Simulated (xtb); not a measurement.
# GeF2 (SMILES [F][Ge][F]) at 3 levels

Aim: a comparison of 3 runs (GFN0-xTB, GFN1-xTB, GFN2-xTB) of GeF2. 

Program for the calculation: xtb 6.7.1.

6 further runs of the same task are left out: 6 set aside as unsound or not needed.

## 1. The system as given

The species is GeF2 (3 atoms), meant as a singlet with charge 0. As SMILES, `[F][Ge][F]`. One bond was lengthened or shortened from a relaxed shape.

Bond lengths: F1–Ge2 2.007 Å, Ge2–F3 1.745 Å. Angles: F1–Ge2–F3 97.2°.

## 2. Energy and forces at GFN0-xTB (run 1)

File geom.xyz:

```xyz
3
F2Ge
F     -0.872912    -1.222792    -0.620157
Ge     0.637500    -0.295200     0.320200
F      0.027600     1.332100     0.164100
```

Run with:

```console
xtb geom.xyz --grad --chrg 0 --json --gfn 0 -P 1 > geom.out
```

Standard output:

```text
* xtb version 6.7.1
[...]
          :  # basis functions                  18          :
[...]
          :  # electrons                        18          :
[...]
 Zeroth order Hamiltonian       ...        0 min,  0.000 sec ( 22.163%)
[...]
         ::                     SUMMARY                     ::
         :::::::::::::::::::::::::::::::::::::::::::::::::::::
         :: total energy              -9.769775224994 Eh    ::
         :: gradient norm              0.022204850432 Eh/a0 ::
         :: HOMO-LUMO gap              3.328043996097 eV    ::
         ::.................................................::
         :: H0 energy                 -9.644828848230 Eh    ::
         :: repulsion energy           0.007500686603 Eh    ::
         :: electrostat energy        -0.132089086852 Eh    ::
         :: -> Gsolv                   0.000000000000 Eh    ::
         ::    -> Gsasa                0.000000000000 Eh    ::
         ::    -> Gshift               0.000000000000 Eh    ::
         :: dispersion energy         -0.000357976515 Eh    ::
         :: short-range corr.          0.000000000000 Eh    ::
         :: add. restraining           0.000000000000 Eh    ::
         :: total charge               0.000000000000 e     ::
         :::::::::::::::::::::::::::::::::::::::::::::::::::::
[...]
         9        2.0000           -0.4264524             -11.6044 (HOMO)
        10                         -0.3041490              -8.2763 (LUMO)
[...]
     #   Z          covCN         q      C6AA      α(0)
     1   9          0.659    -0.275    12.113     4.011
     2  32          1.374     0.567   283.621    35.107
     3   9          0.715    -0.292    12.283     4.038
[...]
     #   Z sym  total        # sym  WBO       # sym  WBO       # sym  WBO
 ---------------------------------------------------------------------------
     1   9      0.855 --     2      0.836
     2  32      2.040 --     3      1.204     1      0.836
     3   9      1.224 --     2      1.204
 ---------------------------------------------------------------------------
[...]
          | TOTAL ENERGY               -9.769775224994 Eh   |
          | GRADIENT NORM               0.022204850432 Eh/α |
          | HOMO-LUMO GAP               3.328043996097 eV   |
           -------------------------------------------------
[...]
```

Standard error:

```text
normal termination of xtb
```

Run time: 0.035 s. Hardware: 1 thread of Arm Neoverse V1, shared host.

## 3. Energy and gradient at GFN1-xTB (run 2)

File coord:

```
$coord angs
    -0.8729120    -1.2227920    -0.6201570  F
     0.6375000    -0.2952000     0.3202000  Ge
     0.0276000     1.3321000     0.1641000  F
$end
```

Run with:

```console
xtb coord --grad --json --gfn 1 -P 1 > run.log 2> xtb.err
```

Standard output:

```text
* xtb version 6.7.1
[...]
          :  # basis functions                  18          :
[...]
          :  # electrons                        18          :
[...]
          :  Hamiltonian                  GFN1-xTB          :
[...]
          :  net charge                          0          :
          :  unpaired electrons                  0          :
[...]
   *** convergence criteria satisfied after 10 iterations ***
[...]
         ::                     SUMMARY                     ::
         :::::::::::::::::::::::::::::::::::::::::::::::::::::
         :: total energy             -11.967208645946 Eh    ::
         :: gradient norm              0.044115260057 Eh/a0 ::
         :: HOMO-LUMO gap              3.028377425136 eV    ::
         ::.................................................::
         :: SCC energy               -11.970239246319 Eh    ::
         :: -> electrostatic           0.064741101095 Eh    ::
         :: repulsion energy           0.003402967435 Eh    ::
         :: dispersion energy         -0.000372367061 Eh    ::
         :: halogen bond corr.         0.000000000000 Eh    ::
         :: add. restraining           0.000000000000 Eh    ::
         :: total charge               0.000000000000 e     ::
         :::::::::::::::::::::::::::::::::::::::::::::::::::::
[...]
         9        2.0000           -0.4290928             -11.6762 (HOMO)
        10                         -0.3178020              -8.6478 (LUMO)
[...]
     #   Z sym  total        # sym  WBO       # sym  WBO       # sym  WBO
 ---------------------------------------------------------------------------
     1   9      1.069 --     2      1.035
     2  32      2.182 --     3      1.147     1      1.035
     3   9      1.181 --     2      1.147
 ---------------------------------------------------------------------------
[...]
          | TOTAL ENERGY              -11.967208645946 Eh   |
          | GRADIENT NORM               0.044115260057 Eh/α |
          | HOMO-LUMO GAP               3.028377425136 eV   |
           -------------------------------------------------
[...]
```

Standard error:

```text
normal termination of xtb
```

Wall time 0.023 s (1 thread of Arm Neoverse V1, shared host).

## 4. Energy and forces at GFN2-xTB (run 3)

File xcontrol:

```
$chrg 0
$spin 0
$end
```

File start.xyz:

```xyz
3

F     -0.872912    -1.222792    -0.620157
Ge     0.637500    -0.295200     0.320200
F      0.027600     1.332100     0.164100
```

Run with:

```console
xtb start.xyz --grad --input xcontrol > xtb.out
```

Standard output:

```text
* xtb version 6.7.1
[...]
          :  # basis functions                  18          :
[...]
          :  # electrons                        18          :
[...]
          :  Hamiltonian                  GFN2-xTB          :
[...]
          :  net charge                          0          :
          :  unpaired electrons                  0          :
[...]
   *** convergence criteria satisfied after 11 iterations ***
[...]
         ::                     SUMMARY                     ::
         :::::::::::::::::::::::::::::::::::::::::::::::::::::
         :: total energy             -11.532673559124 Eh    ::
         :: gradient norm              0.045451146131 Eh/a0 ::
         :: HOMO-LUMO gap              4.426265707951 eV    ::
         ::.................................................::
         :: SCC energy               -11.535924462285 Eh    ::
         :: -> isotropic ES            0.000144706836 Eh    ::
         :: -> anisotropic ES          0.004022251756 Eh    ::
         :: -> anisotropic XC         -0.000760953794 Eh    ::
         :: -> dispersion             -0.000921833228 Eh    ::
         :: repulsion energy           0.003250903161 Eh    ::
         :: add. restraining           0.000000000000 Eh    ::
         :: total charge               0.000000000000 e     ::
         :::::::::::::::::::::::::::::::::::::::::::::::::::::
[...]
         9        2.0000           -0.4642737             -12.6335 (HOMO)
        10                         -0.3016114              -8.2073 (LUMO)
[...]
     #   Z          covCN         q      C6AA      α(0)
     1   9          0.659    -0.329    12.685     4.204
     2  32          1.374     0.572   254.992    33.781
     3   9          0.715    -0.243    11.699     4.039
[...]
     #   Z sym  total        # sym  WBO       # sym  WBO       # sym  WBO
 ---------------------------------------------------------------------------
     1   9      1.176 --     2      1.150
     2  32      2.439 --     3      1.289     1      1.150
     3   9      1.315 --     2      1.289
 ---------------------------------------------------------------------------
[...]
molecular dipole:
                 x           y           z       tot (Debye)
 q only:        1.220      -0.170       0.657
   full:        1.643      -0.157       0.893       4.770
molecular quadrupole (traceless):
[...]
          | TOTAL ENERGY              -11.532673559124 Eh   |
          | GRADIENT NORM               0.045451146131 Eh/α |
          | HOMO-LUMO GAP               4.426265707951 eV   |
           -------------------------------------------------
[...]
```

Standard error:

```text
normal termination of xtb
```

Wall time 0.025 s (1 thread of Arm Neoverse V1, shared host).

## 5. Overview of the runs

```csv
run,level,energy (Eh),dipole moment (D),HOMO energy (eV),LUMO energy (eV),wall time
1,GFN0-xTB,-9.769775,4.87,-11.60,-8.28,0.035 s
2,GFN1-xTB,-11.967209,3.88,-11.68,-8.65,0.023 s
3,GFN2-xTB,-11.532674,4.77,-12.63,-8.21,0.025 s
```

## 6. Results

| quantity | value |
| --- | --- |
| run 3: total energy | -11.53267 Eh |
| run 3: dipole moment | 4.77 D |
| run 3: HOMO energy | -12.63 eV |
| run 3: LUMO energy | -8.21 eV |
| run 3: HOMO–LUMO gap | 4.43 eV |
| run 3: dispersion energy | -2.42 kJ/mol |
| run 3: largest force on an atom | 1.679 eV/Å |
| run 3: mean polarisability (D4 model) | 42.0 bohr³ |

The dipole moment (its size) runs from 3.88 D (GFN1-xTB) to 4.87 D (GFN0-xTB). The HOMO–LUMO gap runs from 3.03 eV (GFN1-xTB) to 4.43 eV (GFN2-xTB). Force-field and semi-empirical energies have zeros of their own, so their totals don't compare. All runs together took 0.083 s, the longest 0.035 s.
